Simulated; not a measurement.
# SnGe7: relaxing the atoms and single point

Aim: for SnGe7, 2 runs in a chain (relaxing the atoms and single point).

Computed with an electronic-structure code (DFT PBEsol, scalar-relativistic, plane waves, PAW, and further levels as typed in the inputs, unless a step's input says otherwise).

### 1 The starting structure

It takes space group Amm2 (No. 38, orthorhombic). Conventional cell: a = 4.074 Å, b = 8.149 Å, c = 11.524 Å, α = 90.00°, β = 90.00°, γ = 90.00°. Around Sn (site symmetry mm2) lie 4 Ge at 2.49 Å. Ge (site symmetry m) has 4 Ge at 2.49 Å as nearest neighbours. Ge (site symmetry m) is surrounded by 1 Sn at 2.49 Å and 3 Ge at 2.49 Å. Around Ge (site symmetry mm2) lie 2 Sn at 2.49 Å and 2 Ge at 2.49 Å. Around Ge (site symmetry mm2) lie 4 Ge at 2.49 Å.

Coordinates:

```cif
data_structure
_symmetry_space_group_name_H-M 'P 1'
_symmetry_Int_Tables_number 1
_cell_length_a 8.1485
_cell_length_b 8.1485
_cell_length_c 8.1485
_cell_angle_alpha 60.000
_cell_angle_beta 60.000
_cell_angle_gamma 60.000
_cell_volume 382.58
loop_
_atom_site_label
_atom_site_type_symbol
_atom_site_fract_x
_atom_site_fract_y
_atom_site_fract_z
_atom_site_occupancy
Sn1 Sn 0.00000 0.00000 0.00000 1
Ge1 Ge 0.00000 0.00000 0.50000 1
Ge2 Ge 0.00000 0.50000 0.00000 1
Sn2 Sn 0.00000 0.50000 0.50000 1
Ge3 Ge 0.12500 0.12500 0.12500 1
Ge4 Ge 0.12500 0.12500 0.62500 1
Ge5 Ge 0.12500 0.62500 0.12500 1
Ge6 Ge 0.12500 0.62500 0.62500 1
Ge7 Ge 0.50000 0.00000 0.00000 1
Ge8 Ge 0.50000 0.00000 0.50000 1
Ge9 Ge 0.50000 0.50000 0.00000 1
Ge10 Ge 0.50000 0.50000 0.50000 1
Ge11 Ge 0.62500 0.12500 0.12500 1
Ge12 Ge 0.62500 0.12500 0.62500 1
Ge13 Ge 0.62500 0.62500 0.12500 1
Ge14 Ge 0.62500 0.62500 0.62500 1
```

### 2 Relaxing the atoms: SnGe7, no spin

input.yaml

```yaml
crystal:
  lattice:
    - [0.0, 5.761875, 5.761875]
    - [5.761875, 0.0, 5.761875]
    - [5.761875, 5.761875, 0.0]
  atoms:
    - { symbol: Sn, position: [0.0, 0.0, 0.0] }
    - { symbol: Ge, position: [0.0, 0.0, 0.5] }
    - { symbol: Ge, position: [0.0, 0.5, 0.0] }
    - { symbol: Sn, position: [0.0, 0.5, 0.5] }
    - { symbol: Ge, position: [0.125, 0.125, 0.125] }
    - { symbol: Ge, position: [0.125, 0.125, 0.625] }
    - { symbol: Ge, position: [0.125, 0.625, 0.125] }
    - { symbol: Ge, position: [0.125, 0.625, 0.625] }
    - { symbol: Ge, position: [0.5, 0.0, 0.0] }
    - { symbol: Ge, position: [0.5, 0.0, 0.5] }
    - { symbol: Ge, position: [0.5, 0.5, 0.0] }
    - { symbol: Ge, position: [0.5, 0.5, 0.5] }
    - { symbol: Ge, position: [0.625, 0.125, 0.125] }
    - { symbol: Ge, position: [0.625, 0.125, 0.625] }
    - { symbol: Ge, position: [0.625, 0.625, 0.125] }
    - { symbol: Ge, position: [0.625, 0.625, 0.625] }
scf:
  occupations: { method: gaussian, width: 0.03 }
output:
  forces: true
  stress: true
hamiltonian:
  xc: pbesol
kpoints:
  mp_grid: { grid: [6, 6, 6] }
relax:
  f_tol: 0.005
```

Run with:

```
dft run input.yaml --threads 8 --pin off --max-ram 16384MiB --backend cpu --events-out ev --progress --plain --runs-dir out
```

What it wrote:

```text
Warning: output.stress: scf.convergence.dr2_threshold = 2.5e-8 eV (the default of a walk held to its f_tol) is looser than the 1.6e-9 eV advised for a printed stress (1e-10 eV for each atom of the cell: 16). What an SCF threshold leaves in a stress goes as its square root, and in the free energy as the threshold itself, and one threshold admits the most on a small cell: of the crystals measured, under no hybrid functional and no lock of the moments, on runs that ended without the residual-converged pass, on stresses that held no estimate of that error, the worst erred by over 100 MPa in a component at 1e-7 eV an atom and by under 5 at 1e-10. Every solve of this run answers to scf.convergence.dr2_threshold, and the tensor of one is reported: a single SCF on the reported geometry and on this run's grids (its basis.xc_grid and basis.ecutrho_ratio typed), with scf.convergence.dr2_threshold at 1.6e-9 eV or tighter, prints it and tightens no other solve. Else set scf.convergence.dr2_threshold to 1.6e-9 eV or tighter. The threshold is an SCF's pass mark: one that does not reach it within its budget of iterations ends unconverged, or closes short of it on a stop that the run arms, and scf.convergence.dr2_threshold's page says what that costs each kind of run
Warning: RAYON_NUM_THREADS=8 ignored (pool sized by the plan → 8); use --threads N
Engine: dft, x86_64-unknown-linux-gnu
Pseudopotentials: kind: paw
Pseudopotential: Sn, paw, valence charge 14, recommended cutoff 420 eV (normal), Sn.paw
Pseudopotential: Ge, paw, valence charge 14, recommended cutoff 420 eV (normal), Ge.paw
Functional definition: PBEsol
  exchange = pbesol_x
  correlation = pbesol_c
Crystal: 16 atoms, lattice volume = 382.579 Å³
Basis set: ecut = 420 eV, 7391 PW (Γ), exchange–correlation on 120×120×120 points (8 copies of the dense FFT grid, shifted against one another)
Bands: 135, of which v1, the nominal top of the filled ones, is band 112 counted from 1 (111 counted from 0)
Symmetry: 8 space group operations
Space group: Amm2 (ITA 38), of the structure as read, at distance tolerance 7.3e-5 Å
k-points: 46 of 216 (time reversal used)
Non-local potential: Sn, projectors of the file, l = 0: 2, l = 1: 2, l = 2: 2, l = 3: 2
Non-local potential: Ge, projectors of the file, l = 0: 2, l = 1: 2, l = 2: 3, l = 3: 1
PAW form: soft (Blöchl's): semilocal exchange-correlation on the pseudo side does not see the compensation charge
PAW frozen core: Sn, regenerated for the run's functional, and the local potential with it (the file was generated under x = pbe(κ = 0.804, μ = 0.2195149727645171), c = pbe(β = 0.06672455060314922))
PAW frozen core: Ge, regenerated for the run's functional, and the local potential with it (the file was generated under x = pbe(κ = 0.804, μ = 0.2195149727645171), c = pbe(β = 0.06672455060314922))
PAW one-centre angular grid: Sn, 590 points (default); XC on 64 Gauss nodes
PAW one-centre angular grid: Ge, 590 points (default); XC on 64 Gauss nodes
Initial density: superposition of atomic densities (neutral atoms: chi_scale 0, normalization atom), corrected by the library's trained network
Initial wavefunctions: pseudopotential atomic-orbital guess
Functional: x = pbesol(κ = 0.804, μ = 0.12345679012345678), c = pbesol(β = 0.046)
SCF iter   1: F=—  HF=-71447.523250 eV  |F-HF|=—  |Δ(HF+E_count)|=         —  Δρ=2.77e-3  dr2=4.68e-2  ethr=1.77e-3  ⟨swp⟩=6.0  Hψ=22691  notcnv=0  defer=37
preconditioner: auto → Resta (q_TF=auto, 2.495 Å⁻¹)  ε∞=2.7  [insulator: Δε(μ)=0.151 eV  Ē_g=21.982 eV  σ=0.030 eV  W_gap=1.00  n_scr=112 (ndim 8)  ℏωp=28.4 eV  f_vac=0.076  D(μ)=0.00/eV (n_scr^D=0)  ε∞_Penn≈2.7]
SCF iter   2: F=—  HF=-71447.502697 eV  |F-HF|=—  |Δ(HF+E_count)|=   2.06e-2  Δρ=1.63e-3  dr2=1.16e-2  ethr=2.09e-5  ⟨swp⟩=2.0  Hψ=7946  notcnv=0  defer=714
SCF iter   3: F=—  HF=-71447.502617 eV  |F-HF|=—  |Δ(HF+E_count)|=   8.05e-5  Δρ=4.90e-4  dr2=1.46e-3  ethr=5.16e-6  ⟨swp⟩=2.0  Hψ=10736  notcnv=0  defer=714
SCF iter   4: F=—  HF=-71447.502323 eV  |F-HF|=—  |Δ(HF+E_count)|=   2.94e-4  Δρ=1.77e-4  dr2=1.96e-4  ethr=6.51e-7  ⟨swp⟩=2.0  Hψ=10645  notcnv=0  defer=714
SCF iter   5: F=—  HF=-71447.502358 eV  |F-HF|=—  |Δ(HF+E_count)|=   3.52e-5  Δρ=6.77e-5  dr2=1.85e-5  ethr=8.76e-8  ⟨swp⟩=2.0  Hψ=10645  notcnv=0  defer=714
SCF iter   6: F=—  HF=-71447.502377 eV  |F-HF|=—  |Δ(HF+E_count)|=   1.91e-5  Δρ=2.40e-5  dr2=2.08e-6  ethr=8.24e-9  ⟨swp⟩=2.0  Hψ=10645  notcnv=0  defer=714
SCF iter   7: F=-71447.502379 eV  HF=-71447.502379 eV  |F-HF|=4.70e-8  |Δ(HF+E_count)|=   1.93e-6  Δρ=6.21e-6  dr2=1.20e-7  ethr=2.79e-10  ⟨swp⟩=4.0  Hψ=18601  notcnv=0
SCF 1 converged in 7 iterations: F = -71447.502379 eV  dr2 = 1.20e-7
relax step   1: F+E_penalty+E_count = -71447.50237887 eV  Δ(F+E_penalty+E_count) = +0.000e0 eV  max|allowed force component| = 1.549e0 eV/Å  Δτ_max = 0.0000 Å  (7 SCF iters, dr2 threshold 6.25e-7 eV, accepted)
Initial density: handed on by an earlier stage of this run
Initial wavefunctions: those handed on with the density
iter 1 solved again at ethr=8.21e-5 eV; its pass at ethr=3.10e-3 eV (dr2=1.84e-1 eV) is discarded
SCF iter   1: F=—  HF=-71447.830120 eV  |F-HF|=—  |Δ(HF+E_count)|=         —  Δρ=6.82e-3  dr2=1.85e-1  ethr=8.21e-5  ⟨swp⟩=1.8  Hψ=20430  notcnv=0  defer=729
preconditioner: auto → Kerker (q_TF=auto, 2.495 Å⁻¹)  [metal: Δε(μ)=0.037 eV  Ē_g=22.024 eV  σ=0.030 eV  W_gap=0.49  n_scr=112 (ndim 8)  ℏωp=28.4 eV  f_vac=0.060  D(μ)=1.41/eV (n_scr^D=0)]
SCF iter   2: F=—  HF=-71447.815179 eV  |F-HF|=—  |Δ(HF+E_count)|=   1.49e-2  Δρ=3.98e-3  dr2=9.73e-2  ethr=8.21e-5  ⟨swp⟩=2.0  Hψ=5790  notcnv=0  defer=729
preconditioner: auto → Resta (q_TF=auto, 2.495 Å⁻¹)  ε∞=2.7  [insulator: Δε(μ)=0.056 eV  Ē_g=22.015 eV  σ=0.030 eV  W_gap=0.67  n_scr=112 (ndim 8)  ℏωp=28.4 eV  f_vac=0.060  D(μ)=1.49/eV (n_scr^D=0)  ε∞_Penn≈2.7]
SCF iter   3: F=—  HF=-71447.794404 eV  |F-HF|=—  |Δ(HF+E_count)|=   2.08e-2  Δρ=8.61e-4  dr2=1.98e-3  ethr=4.34e-5  ⟨swp⟩=2.8  Hψ=7015  notcnv=0  defer=729
SCF iter   4: F=—  HF=-71447.793725 eV  |F-HF|=—  |Δ(HF+E_count)|=   6.79e-4  Δρ=3.92e-4  dr2=6.29e-4  ethr=8.84e-7  ⟨swp⟩=2.0  Hψ=11350  notcnv=0  defer=737
SCF iter   5: F=—  HF=-71447.793573 eV  |F-HF|=—  |Δ(HF+E_count)|=   1.52e-4  Δρ=1.47e-4  dr2=1.48e-4  ethr=2.81e-7  ⟨swp⟩=2.0  Hψ=10626  notcnv=0  defer=737
SCF iter   6: F=-71447.793578 eV  HF=-71447.793578 eV  |F-HF|=6.22e-7  |Δ(HF+E_count)|=   4.81e-6  Δρ=4.49e-5  dr2=1.20e-5  ethr=4.46e-8  ⟨swp⟩=2.1  Hψ=18093  notcnv=0
SCF 2 converged in 6 iterations: F = -71447.793578 eV  dr2 = 1.20e-5
relax step   2: F+E_penalty+E_count = -71447.79357756 eV  Δ(F+E_penalty+E_count) = -2.912e-1 eV  max|allowed force component| = 6.347e-1 eV/Å  Δτ_max = 0.1642 Å  (6 SCF iters, dr2 threshold 1.00e-4 eV, accepted)
SCF iter   1: F=—  HF=-71447.911119 eV  |F-HF|=—  |Δ(HF+E_count)|=         —  Δρ=2.55e-3  dr2=2.18e-2  ethr=1.18e-4  ⟨swp⟩=5.9  Hψ=11829  notcnv=0  defer=738
preconditioner: auto → LDOS  [metal: Δε(μ)=0.011 eV  Ē_g=22.027 eV  σ=0.030 eV  W_gap=0.20  n_scr=112 (ndim 8)  ℏωp=28.4 eV  f_vac=0.059  D(μ)=1.98/eV (n_scr^D=8)  β→1.0]
SCF iter   2: F=—  HF=-71447.909295 eV  |F-HF|=—  |Δ(HF+E_count)|=   1.82e-3  Δρ=7.43e-4  dr2=1.01e-2  ethr=9.74e-6  ⟨swp⟩=3.5  Hψ=12672  notcnv=0  defer=735
preconditioner: auto → Kerker (q_TF=auto, 2.495 Å⁻¹)  [metal: Δε(μ)=0.020 eV  Ē_g=22.028 eV  σ=0.030 eV  W_gap=0.36  n_scr=112 (ndim 8)  ℏωp=28.4 eV  f_vac=0.059  D(μ)=1.56/eV (n_scr^D=0)  β→0.5]
SCF iter   3: F=—  HF=-71447.906969 eV  |F-HF|=—  |Δ(HF+E_count)|=   2.33e-3  Δρ=4.20e-4  dr2=1.24e-3  ethr=4.52e-6  ⟨swp⟩=2.0  Hψ=6654  notcnv=0  defer=735
SCF iter   4: F=—  HF=-71447.906780 eV  |F-HF|=—  |Δ(HF+E_count)|=   1.89e-4  Δρ=1.16e-4  dr2=1.44e-4  ethr=5.52e-7  ⟨swp⟩=2.0  Hψ=10671  notcnv=0  defer=735
SCF iter   5: F=—  HF=-71447.906749 eV  |F-HF|=—  |Δ(HF+E_count)|=   3.14e-5  Δρ=7.19e-5  dr2=6.47e-5  ethr=6.44e-8  ⟨swp⟩=2.0  Hψ=10645  notcnv=0  defer=735
SCF iter   6: F=-71447.906735 eV  HF=-71447.906738 eV  |F-HF|=3.01e-6  |Δ(HF+E_count)|=   1.05e-5  Δρ=2.54e-5  dr2=7.59e-6  ethr=1.12e-8  ⟨swp⟩=3.0  Hψ=18372  notcnv=0
SCF 3 converged in 6 iterations: F = -71447.906735 eV  dr2 = 7.59e-6
relax step   3: F+E_penalty+E_count = -71447.90673521 eV  Δ(F+E_penalty+E_count) = -1.132e-1 eV  max|allowed force component| = 5.885e-2 eV/Å  Δτ_max = 0.0559 Å  (6 SCF iters, dr2 threshold 2.52e-5 eV, accepted)
SCF iter   1: F=—  HF=-71447.907721 eV  |F-HF|=—  |Δ(HF+E_count)|=         —  Δρ=2.33e-4  dr2=2.36e-4  ethr=6.43e-7  ⟨swp⟩=4.1  Hψ=12463  notcnv=0  defer=733
preconditioner: auto → Kerker (q_TF=auto, 2.495 Å⁻¹)  [metal: Δε(μ)=0.019 eV  Ē_g=22.028 eV  σ=0.030 eV  W_gap=0.35  n_scr=112 (ndim 8)  ℏωp=28.4 eV  f_vac=0.059  D(μ)=1.60/eV (n_scr^D=0)]
SCF iter   2: F=—  HF=-71447.907699 eV  |F-HF|=—  |Δ(HF+E_count)|=   2.21e-5  Δρ=1.33e-4  dr2=1.11e-4  ethr=1.05e-7  ⟨swp⟩=1.0  Hψ=7176  notcnv=0  defer=733
SCF iter   3: F=—  HF=-71447.907646 eV  |F-HF|=—  |Δ(HF+E_count)|=   5.36e-5  Δρ=2.72e-5  dr2=1.23e-5  ethr=4.96e-8  ⟨swp⟩=2.0  Hψ=6497  notcnv=0  defer=733
SCF iter   4: F=—  HF=-71447.907644 eV  |F-HF|=—  |Δ(HF+E_count)|=   1.67e-6  Δρ=1.74e-5  dr2=4.25e-6  ethr=5.49e-9  ⟨swp⟩=2.0  Hψ=10630  notcnv=0  defer=733
SCF iter   5: F=—  HF=-71447.907643 eV  |F-HF|=—  |Δ(HF+E_count)|=   1.34e-6  Δρ=7.98e-6  dr2=1.11e-6  ethr=1.90e-9  ⟨swp⟩=2.0  Hψ=10630  notcnv=0  defer=733
SCF iter   6: F=-71447.907642 eV  HF=-71447.907642 eV  |F-HF|=1.42e-8  |Δ(HF+E_count)|=   1.89e-7  Δρ=3.19e-6  dr2=6.85e-8  ethr=9.66e-11  ⟨swp⟩=3.0  Hψ=19461  notcnv=0
SCF 4 converged in 6 iterations: F = -71447.907642 eV  dr2 = 6.85e-8
relax step   4: F+E_penalty+E_count = -71447.90764231 eV  Δ(F+E_penalty+E_count) = -9.071e-4 eV  max|allowed force component| = 5.597e-3 eV/Å  Δτ_max = 0.0050 Å  (6 SCF iters, dr2 threshold 2.16e-7 eV, accepted)
SCF iter   1: F=—  HF=-71447.907690 eV  |F-HF|=—  |Δ(HF+E_count)|=         —  Δρ=3.67e-5  dr2=3.08e-6  ethr=2.65e-8  ⟨swp⟩=2.7  Hψ=9263  notcnv=0  defer=733
preconditioner: auto → Kerker (q_TF=auto, 2.495 Å⁻¹)  [metal: Δε(μ)=0.021 eV  Ē_g=22.027 eV  σ=0.030 eV  W_gap=0.37  n_scr=112 (ndim 8)  ℏωp=28.4 eV  f_vac=0.059  D(μ)=1.56/eV (n_scr^D=0)]
SCF iter   2: F=—  HF=-71447.907653 eV  |F-HF|=—  |Δ(HF+E_count)|=   3.70e-5  Δρ=2.09e-5  dr2=1.23e-6  ethr=1.38e-9  ⟨swp⟩=1.0  Hψ=7176  notcnv=0  defer=733
SCF iter   3: F=—  HF=-71447.907653 eV  |F-HF|=—  |Δ(HF+E_count)|=   1.62e-7  Δρ=2.58e-6  dr2=3.94e-8  ethr=5.49e-10  ⟨swp⟩=2.0  Hψ=6493  notcnv=0  defer=733
SCF iter   4: F=-71447.907653 eV  HF=-71447.907653 eV  |F-HF|=1.29e-8  |Δ(HF+E_count)|=  9.60e-10  Δρ=1.14e-6  dr2=1.27e-8  ethr=1.12e-11  ⟨swp⟩=4.0  Hψ=18842  notcnv=0
SCF 5 converged in 4 iterations: F = -71447.907653 eV  dr2 = 1.27e-8
relax step   5: F+E_penalty+E_count = -71447.90765285 eV  Δ(F+E_penalty+E_count) = -1.054e-5 eV  max|allowed force component| = 5.827e-4 eV/Å  Δτ_max = 0.0008 Å  (4 SCF iters, accepted)
SCF converged after 4 iterations
Free energy (F): -71447.907653 eV
Harris-Foulkes:  -71447.907653 eV  (|F-HF|=1.29e-8)
Internal energy: -71447.906951 eV  (E = F + TS)
E sigma→0 (E₀):  -71447.907302 eV
Entropy (-TS):   -0.000701 eV (-0.044 meV/atom)
Fermi energy:    8.376207 eV
--- Per-component energies (eV) ---
  E_band       = -2358.363287
  E_kinetic    = 1938.794646
  E_local      = -37057.826144  (includes V_loc(G=0)·N_el)
  E_nonlocal   = 5820.111908
  E_hartree    = 16569.786197
  E_xc         = -1807.471895
  E_vxc        = -1099.712508  (∫ρ·V_xc dr)
  E_paw        = -35840.350444  (= ΣΔE_a)
  E_vpaw       = -5099.313000  (= ΣTr[D̂ρ^β])
  E_aug_tail   = 0.004819  (compensation charges beyond the density's cutoff)
  E_ewald      = -21084.376825
  E_core_change = 13.420787  (= ΣΔE_core)
  E_smearing   = -0.000701  (= −TS)
  E_closure    = 0.000000  (closes the sum)
  Σ components = -71447.907653   (vs F -71447.907653, Δ=0.00e0)
--- Forces (eV/Å), atoms counted from 1 ---
  atom   1  Sn    -0.00019373    -0.00000000     0.00000000
  atom   2  Ge     0.00038004    -0.00023941    -0.00023941
  atom   3  Ge     0.00038004    -0.00023941    -0.00023941
  atom   4  Sn    -0.00019373    -0.00000000     0.00000000
  atom   5  Ge    -0.00015001    -0.00037404    -0.00037404
  atom   6  Ge    -0.00058286     0.00000000     0.00000000
  atom   7  Ge    -0.00058286     0.00000000     0.00000000
  atom   8  Ge    -0.00015001    -0.00037404    -0.00037404
  atom   9  Ge     0.00017953    -0.00000000     0.00000000
  atom  10  Ge     0.00038004     0.00023941     0.00023941
  atom  11  Ge     0.00038004     0.00023941     0.00023941
  atom  12  Ge     0.00017953    -0.00000000     0.00000000
  atom  13  Ge    -0.00015001     0.00037404     0.00037404
  atom  14  Ge     0.00013598     0.00000000     0.00000000
  atom  15  Ge     0.00013598     0.00000000     0.00000000
  atom  16  Ge    -0.00015001     0.00037404     0.00037404
  max |Σ_I F_I| component: 2.06e-6 eV/Å
--- Stress (GPa, compression-positive) ---
        1.097808       0.000000      -0.000000
        0.000000       0.993021       0.073536
       -0.000000       0.073536       0.993021
  P = ⅓ Tr σ = 1.0279 GPa (10.279 kbar)
--- Relaxed structure (5 steps of the walk, 5 accepted, 0 SCFs on fresh bases) ---
  F+E_penalty+E_count = -71447.90765285 eV   max|allowed force component| = 5.827e-4 eV/Å
  atoms:
    - { symbol: Sn, position: [2.3997424384383376e-5, -2.3997424384383532e-5, -2.399742438438314e-5] }
    - { symbol: Ge, position: [7.765140948701909e-5, -0.00013382816364409345, 0.4998661718363559] }
    - { symbol: Ge, position: [7.765140948701177e-5, 0.49986617183635595, -0.00013382816364410077] }
    - { symbol: Sn, position: [2.3997424384358812e-5, 0.49997600257561564, 0.4999760025756157] }
    - { symbol: Ge, position: [0.12952238518133083, 0.1293648580214881, 0.1293648580214881] }
    - { symbol: Ge, position: [0.13482319023349193, 0.11517680976650807, 0.615176809766508] }
    - { symbol: Ge, position: [0.13482319023349193, 0.615176809766508, 0.11517680976650807] }
    - { symbol: Ge, position: [0.12952238518133075, 0.6293648580214881, 0.6293648580214881] }
    - { symbol: Ge, position: [0.4993432269784148, 0.0006567730215851775, 0.0006567730215851775] }
    - { symbol: Ge, position: [0.5001900049178012, -0.00013382816364404526, 0.49986617183635595] }
    - { symbol: Ge, position: [0.5001900049178012, 0.49986617183635595, -0.00013382816364404526] }
    - { symbol: Ge, position: [0.4993432269784148, 0.5006567730215852, 0.5006567730215852] }
    - { symbol: Ge, position: [0.6117478987756931, 0.1293648580214881, 0.12936485802148806] }
    - { symbol: Ge, position: [0.6242716450793968, 0.12572835492060314, 0.6257283549206032] }
    - { symbol: Ge, position: [0.6242716450793968, 0.6257283549206032, 0.1257283549206032] }
    - { symbol: Ge, position: [0.6117478987756932, 0.6293648580214881, 0.629364858021488] }
```

It took 56 s on 8 threads of Intel Xeon 6975P-C (Granite Rapids), shared host; peak memory 3.2 GiB.

Relaxation path:

| step | E - E(step 1) (eV/cell) | largest force component (eV/Å) |
| --- | --- | --- |
| 1 | 0.0000 | 1.5495 |
| 2 | -0.2912 | 0.6347 |
| 3 | -0.4044 | 0.0588 |
| 4 | -0.4053 | 0.0056 |
| 5 | -0.4053 | 0.0006 |

Step 1 is the start.

(Continued in part 2 of 2.)
